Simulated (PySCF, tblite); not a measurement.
**C5H7BCl−: geometry, infrared bands and NMR shifts**

Aim: predict the infrared bands and NMR shifts of C5H7BCl− (`[BH3-][C@](Cl)(C#C)C=C`).

Programs: tblite 0.8.0 and PySCF 2.14.0, with density-fitted response routines of our own. Each step states its level of theory. These are calculated values for one molecule in the gas phase, unless marked as measured. Atoms are numbered from 0 throughout.

### 1 Starting geometry

14 atoms, charge -1, multiplicity 1; geometry from: force field or distance geometry start.

Bonds of the start (Å): B0–C1 1.58, C1–Cl2 1.80, C1–C3 1.46, C3–C4 1.21, C1–C5 1.50, C5–C6 1.34, B0–H7 1.20, B0–H8 1.18, B0–H9 1.21, C4–H10 1.07, C5–H11 1.10, C6–H12 1.08, C6–H13 1.08.

### 2 Relaxing the molecule with GFN2-xTB

What the job is given:

```
{"job": {"kind": "relax", "xc": "GFN2-xTB", "basis": "xTB"}, "charge": -1, "multiplicity": 1}
B     -1.782500    -0.297000     0.199000
C     -0.350800    -0.012300     0.792800
Cl    -0.379000    -0.070200     2.587300
C      0.156900     1.297400     0.382600
C      0.558500     2.389500     0.052700
C      0.570800    -1.093700     0.326500
C      1.844300    -0.839900     0.010600
H     -1.679400    -0.941800    -0.803300
H     -2.284900     0.736900    -0.055700
H     -2.433000    -0.935400     0.995200
H      0.888900     3.353100    -0.259400
H      0.237300    -2.137900     0.224100
H      2.166200     0.187700     0.130700
H      2.485800    -1.636900    -0.325500
```

Launch:

```
$ OMP_NUM_THREADS=1 python probes_run.py task.json out
```

This one command runs all jobs of the session in turn.

Output:

```text
step      E/eV     max force
  0    -548.61651    1.786
  1    -548.72305    0.921
  2    -548.78131    1.852
  3    -548.80409    1.982
  4    -548.84878    0.640
  5    -548.87953    0.436
  6    -548.89980    0.408
  7    -548.90864    0.266
  8    -548.91750    0.236
  9    -548.92321    0.247
 10    -548.92720    0.179
 11    -548.93034    0.148
 12    -548.93418    0.195
 13    -548.93895    0.235
 14    -548.94362    0.179
 15    -548.94709    0.169
 16    -548.94999    0.145
 17    -548.95312    0.169
 18    -548.95706    0.265
 19    -548.96243    0.306
 20    -548.96933    0.255
 21    -548.97687    0.288
 22    -548.98367    0.234
 23    -548.99017    0.246
 24    -548.99793    0.269
 25    -549.00629    0.328
 26    -549.01320    0.235
 27    -549.01774    0.186
 28    -549.02117    0.304
 29    -549.02595    0.215
 30    -549.03483    0.190
 31    -549.03980    0.217
 32    -549.04362    0.190
 33    -549.04788    0.228
 34    -549.05312    0.275
 35    -549.05729    0.218
 36    -549.06225    0.174
 37    -549.06629    0.141
 38    -549.06846    0.121
 39    -549.07087    0.135
 40    -549.07350    0.142
 41    -549.07722    0.184
 42    -549.08116    0.192
 43    -549.08414    0.152
 44    -549.08597    0.120
 45    -549.08729    0.132
 46    -549.08891    0.132
 47    -549.09091    0.121
 48    -549.09229    0.085
 49    -549.09314    0.052
 50    -549.09373    0.073
 51    -549.09426    0.078
 52    -549.09484    0.059
 53    -549.09539    0.062
 54    -549.09585    0.061
 55    -549.09624    0.052
 56    -549.09656    0.045
 57    -549.09686    0.037
 58    -549.09717    0.045
 59    -549.09744    0.039
 60    -549.09764    0.048
 61    -549.09780    0.041
 62    -549.09798    0.034
 63    -549.09821    0.045
 64    -549.09840    0.037
 65    -549.09855    0.044
 66    -549.09868    0.038
 67    -549.09883    0.038
 68    -549.09898    0.034
 69    -549.09909    0.024
 70    -549.09916    0.024
 71    -549.09922    0.020
 72    -549.09928    0.021
 73    -549.09936    0.026
 74    -549.09944    0.029
 75    -549.09950    0.019
 76    -549.09954    0.011
 77    -549.09956    0.008
```

Along the way: (not every step is listed)

| step | energy from step 0 (eV) | largest force (eV/Å) |
| --- | --- | --- |
| 0 | 0.0000 | 1.7858 |
| 1 | -0.1065 | 0.9213 |
| 2 | -0.1648 | 1.8524 |
| 3 | -0.1876 | 1.9821 |
| 4 | -0.2323 | 0.6395 |
| 5 | -0.2630 | 0.4357 |
| 6 | -0.2833 | 0.4077 |
| 7 | -0.2921 | 0.2662 |
| 8 | -0.3010 | 0.2357 |
| 14 | -0.3271 | 0.1795 |
| 20 | -0.3528 | 0.2545 |
| 26 | -0.3967 | 0.2346 |
| 32 | -0.4271 | 0.1904 |
| 38 | -0.4520 | 0.1213 |
| 44 | -0.4695 | 0.1196 |
| 50 | -0.4772 | 0.0733 |
| 56 | -0.4801 | 0.0449 |
| 62 | -0.4815 | 0.0337 |
| 68 | -0.4825 | 0.0340 |
| 72 | -0.4828 | 0.0209 |
| 73 | -0.4829 | 0.0257 |
| 74 | -0.4829 | 0.0287 |
| 75 | -0.4830 | 0.0193 |
| 76 | -0.4830 | 0.0106 |
| 77 | -0.4831 | 0.0083 |

Distances of close pairs at the start and the end, largest changes first:

```csv
bond,before (Å),after (Å),change (Å)
B0–C1,1.576,1.702,+0.126
C1–C3,1.463,1.428,-0.036
C1–Cl2,1.796,1.828,+0.032
B0–H8,1.177,1.206,+0.029
C1–C5,1.495,1.470,-0.026
C5–H11,1.101,1.084,-0.017
C4–H10,1.065,1.050,-0.015
B0–H7,1.196,1.211,+0.015
```

The next job starts from the end point, and lists it.

### 3 Harmonic vibrations with GFN2-xTB

What the job is given:

```
{"job": {"kind": "ir", "xc": "GFN2-xTB", "basis": "xTB"}, "charge": -1, "multiplicity": 1}
B     -1.711858    -0.309549     0.026601
C     -0.279998     0.059779     0.868513
Cl    -0.634494     0.161438     2.658471
C      0.189355     1.352173     0.484645
C      0.533331     2.464989     0.191999
C      0.686238    -1.030532     0.673596
C      1.706833    -1.012697    -0.174430
H     -1.417290    -0.322324    -1.147774
H     -2.523194     0.551829     0.261297
H     -2.099711    -1.394478     0.388466
H      0.818859     3.429885    -0.108105
H      0.466458    -1.932234     1.233362
H      1.942071    -0.135231    -0.754924
H      2.322722    -1.883521    -0.343859
```

Output:

```text
mode    cm-1     km/mol
  1      94.8      4.47
  2     129.6      0.47
  3     146.5      6.03
  4     172.1      0.14
  5     220.7      9.15
  6     250.4      6.95
  7     255.2      3.35
  8     367.3      3.87
  9     417.5     11.08
 10     431.5      5.88
 11     562.0      7.27
 12     591.3     11.35
 13     609.0      0.72
 14     664.9     16.14
 15     757.6     46.13
 16     820.3     33.73
 17     847.5      2.90
 18     853.2     11.62
 19     969.6     38.83
 20    1003.0      6.96
 21    1015.6      2.80
 22    1154.0    337.42
 23    1222.5     37.22
 24    1258.6     76.08
 25    1263.1     47.30
 26    1294.2      2.00
 27    1417.3     21.37
 28    1672.3     71.95
 29    2245.5    388.83
 30    2249.7    128.49
 31    2270.3    372.20
 32    2338.2    217.43
 33    3035.8     50.46
 34    3062.1     93.00
 35    3100.6     68.44
 36    3368.7      8.83
```

Which atoms move in the most intense modes:

```csv
cm⁻¹,km/mol,atoms
1154,337.4,"H9 30 %, H8 27 %, H7 27 %, B0 15 %"
1259,76.1,"H9 45 %, H8 38 %"
1672,72.0,"C5 49 %, C6 42 %"
2246,388.8,"H7 69 %, H9 14 %"
2250,128.5,"C3 55 %, C4 30 %"
2270,372.2,"H9 45 %, H8 43 %"
2338,217.4,"H8 46 %, H9 32 %, H7 20 %"
3062,93.0,H13 81 %
```

### 4 NMR shieldings: PBE0/pcSseg-1

The job, as its differences from that of step 3:

```diff
@@ -1,2 +1,2 @@
-{"job": {"kind": "ir", "xc": "GFN2-xTB", "basis": "xTB"}, "charge": -1, "multiplicity": 1}
+{"job": {"kind": "nmr", "xc": "PBE0", "basis": "pcSseg-1"}, "charge": -1, "multiplicity": 1}
 B     -1.711858    -0.309549     0.026601
```

Level: GIAO PBE0/pcSseg-1 NMR shielding, non-relativistic, gas phase.

Output:

```text
coarse grid: 12480 points
cycle   1  E = -679.1163512722  dE =  7.458e-01  |g| = 5.413e-01  |ddm| = 3.538e+00
cycle   2  E = -679.1362366706  dE = -1.989e-02  |g| = 5.057e-01  |ddm| = 1.475e+00
cycle   3  E = -679.2102844354  dE = -7.405e-02  |g| = 1.307e-01  |ddm| = 6.750e-01
cycle   4  E = -679.2137156226  dE = -3.431e-03  |g| = 5.387e-02  |ddm| = 1.380e-01
cycle   5  E = -679.2144211741  dE = -7.056e-04  |g| = 9.473e-03  |ddm| = 5.502e-02
cycle   6  E = -679.2144427989  dE = -2.162e-05  |g| = 3.000e-03  |ddm| = 1.664e-02
cycle   7  E = -679.2144445061  dE = -1.707e-06  |g| = 1.371e-03  |ddm| = 4.507e-03
final grid: 116600 points
cycle   8  E = -679.2573493207  dE = -3.756e-05  |g| = 7.276e-03  |ddm| = 4.786e-02
cycle   9  E = -679.2573366452  dE =  1.268e-05  |g| = 9.878e-03  |ddm| = 2.157e-02
cycle  10  E = -679.2573619204  dE = -2.528e-05  |g| = 2.750e-03  |ddm| = 1.402e-02
cycle  11  E = -679.2573636519  dE = -1.732e-06  |g| = 6.165e-04  |ddm| = 2.476e-03
cycle  12  E = -679.2573637339  dE = -8.202e-08  |g| = 1.910e-04  |ddm| = 6.049e-04
cycle  13  E = -679.2573637426  dE = -8.637e-09  |g| = 4.858e-05  |ddm| = 1.905e-04
cycle  14  E = -679.2573637431  dE = -5.712e-10  |g| = 1.252e-05  |ddm| = 7.376e-05
converged SCF energy = -679.2573637431

GIAO shielding tensors (ppm)
atom      isotropic    diamagn.    paramagn.     s11        s22        s33       span
  0 B      124.704     182.741     -58.037    103.032    120.242    150.836     47.804
  1 C      116.181     235.493    -119.312     86.461    113.645    148.436     61.975
  2 Cl     699.202    1146.717    -447.515    409.988    625.627   1061.990    652.002
  3 C       85.711     260.529    -174.818    -30.675    -16.145    303.952    334.626
  4 C      112.484     259.900    -147.416     52.141     74.824    210.487    158.346
  5 C       24.306     252.869    -228.564   -102.126     40.453    134.590    236.716
  6 C       85.702     253.519    -167.816    -12.393    104.322    165.177    177.570
  7 H       30.799      28.758       2.041     28.184     29.085     35.129      6.945
  8 H       30.120      29.042       1.078     27.808     28.328     34.223      6.414
  9 H       30.382      29.544       0.838     28.246     28.466     34.434      6.188
 10 H       29.810      35.333      -5.524     25.473     25.895     38.061     12.587
 11 H       25.178      30.627      -5.449     21.803     24.624     29.107      7.305
 12 H       26.907      31.731      -4.825     24.289     25.220     31.210      6.921
 13 H       27.496      29.376      -1.880     24.897     26.290     31.301      6.404
```

Run time: 47 s. Hardware: 1 thread of Arm Neoverse N1, shared host; peak memory 0.75 GiB.

The references, computed at this level on geometries of the same kind, shield at (ppm): 1H TMS 31.72, 13C TMS 186.9, 11B BF3·OEt2 100.1, 35Cl HCl 950. Their shielding less the atom's gives the shift. The references are single molecules in the gas phase. Atoms listed in one row are averaged.

```
     atoms                                              environment  σ (ppm)  δ (ppm)
        C5                                                alkene CH     24.3    162.6
        C6                                     terminal =CH2 carbon     85.7    101.2
        C3                                            alkyne carbon     85.7    101.2
        C4                                   terminal alkyne carbon    112.5     74.4
        C1  allylic fully substituted sp3 carbon bonded to B and Cl    116.2     70.7
       H11                                 hydrogen on an alkene CH    25.18     6.54
       H12                       hydrogen on a terminal =CH2 carbon    26.91     4.81
       H13                       hydrogen on a terminal =CH2 carbon    27.50     4.22
       H10                     hydrogen on a terminal alkyne carbon    29.81     1.91
H7, H8, H9                          hydrogen on a boron bonded to C    30.43     1.28
        B0                                   boron bonded to C, 3 H    124.7    -24.6
       Cl2                                     chlorine bonded to C      699      251
```

The run also stored atomic charges by several schemes (e):

```
atoms  Mulliken    IAO  Hirshfeld  ESP fit
   B0      0.07  -0.46      -0.18    -0.09
   C1     -0.52  -0.05       0.00     0.17
  Cl2     -0.19  -0.18      -0.14    -0.28
   C3      0.51   0.03      -0.03     0.15
   C4     -0.50  -0.32      -0.17    -0.58
   C5     -0.06  -0.09      -0.04    -0.23
   C6     -0.17  -0.37      -0.15    -0.45
```

Mayer bond orders: B0–C1 0.71, C1–Cl2 0.94, C1–C3 0.91, C3–C4 2.47, C1–C5 1.02, C5–C6 1.98.

Orbitals, density, ELF and potential are computed afterwards from the orbital file.

Frontier orbitals at PBE0/pcSseg-1, with the share of their density that lies nearest to each atom:

```
orbital  energy (eV)                                    lies on
   HOMO        -2.51   C1 22 %; C4, C6 about 13 % each; B0 12 %
   LUMO         3.93  Cl2 23 %; C1 16 %; C5, C6 about 12 % each
```

ELF in a plane through or near 6 of the atoms.

Ten even steps from ' ' (0.00) to '@' (1.00):
```
                                                        
                                                        
                                                        
          ::##%%**::                                    
        ..%%@@@@@@##----::    ..----..                  
        ..%%@@@@@@%%++++==    **@@@@++..  ..            
          --##%%%%++**##**....@@@@@@##==##@@@@++        
          ..==**####%%%%##--  **%%%%::##@@@@@@@@..      
          ::==**##%%%%****--  ..==----##@@@@@@@@..      
            ::::--++++++==::..::**@@%%++**####--        
                      ::====----++##**::                
              ::++++----++**==....::::..                
          ..##@@@@@@%%..--..--..                        
          --@@@@@@@@@@::..++@@%%++                      
          ..%%@@@@@@%%==##@@@@@@@@**                    
            --##@@%%----##@@@@@@@@##..                  
                ..    ..++@@@@@@%%==                    
                          ::==::..                      
                                                        
                                                        
```
The map spans 10.9 Å across and 10.2 Å up, centred on the molecule. Atoms in the plane (x, y in Å): B0 (-0.6, -1.6), C6 (1.8, 1.0), H8 (-1.8, -1.8), H9 (0.1, -2.5), H12 (1.2, 1.7), H13 (2.8, 1.1).

log10 of the density (e/Å³) in the same plane.

Ten even steps from '0' (-4.0) to '9' (0.8):
```
0000000000000000000000000000
0000000010000000000000000000
0000012222211000000000000000
0000234444433222222110000000
0001346676554334444332210000
0002356787665445665544321000
0012356788776557787766542100
0001345678877657889888653200
0001345667877656789888653200
0000234556777667788766542100
0000123445667777777654321000
0000123456677776665543210000
0000234567789876554432100000
0000234578888876643321000000
0000134567777887643210000000
0000123455566776543200000000
0000012233444555432100000000
0000000112233333321000000000
0000000000112222110000000000
0000000000000000000000000000
```
The map spans 10.9 Å across and 10.2 Å up, centred on the molecule. Atoms in the plane (x, y in Å): B0 (-0.6, -1.6), C6 (1.8, 1.0), H8 (-1.8, -1.8), H9 (0.1, -2.5), H12 (1.2, 1.7), H13 (2.8, 1.1).

On the surface of density 0.002 e/bohr³ the electrostatic potential runs from -5.60 to -1.77 V.

### 5 Outcome

| quantity | value |
| --- | --- |
| strongest single infrared mode (GFN2-xTB) | 2246 cm⁻¹, 389 km/mol |
| zero-point energy (GFN2-xTB) | 60.2 kcal/mol |
| 13C shifts against TMS (PBE0/pcSseg-1) | 162.6, 101.2, 101.2, 74.4, 70.7 ppm |
| 1H shifts against TMS (PBE0/pcSseg-1, means over atoms taken as alike) | 6.54, 4.81, 4.22, 1.91, 1.28 ppm |
| 11B shifts against BF3·OEt2 (PBE0/pcSseg-1) | -24.6 ppm |
| 35Cl shifts against HCl (PBE0/pcSseg-1) | 251 ppm |

**Reading.** Over 77 steps the energy fell by 0.483 eV; of the close pairs, B0–C1 changed most, 1.576 to 1.702 Å. No mode is imaginary among the 36: a minimum at this level. The strongest single mode, at 2246 cm⁻¹, moves mainly H7. GFN2-xTB is a fitted tight-binding method: band positions and strengths are rough. Its intensities can rank the bands wrongly. At PBE0/pcSseg-1: The widest tensor belongs to Cl2: span 652 ppm, with a paramagnetic part of -448 ppm.
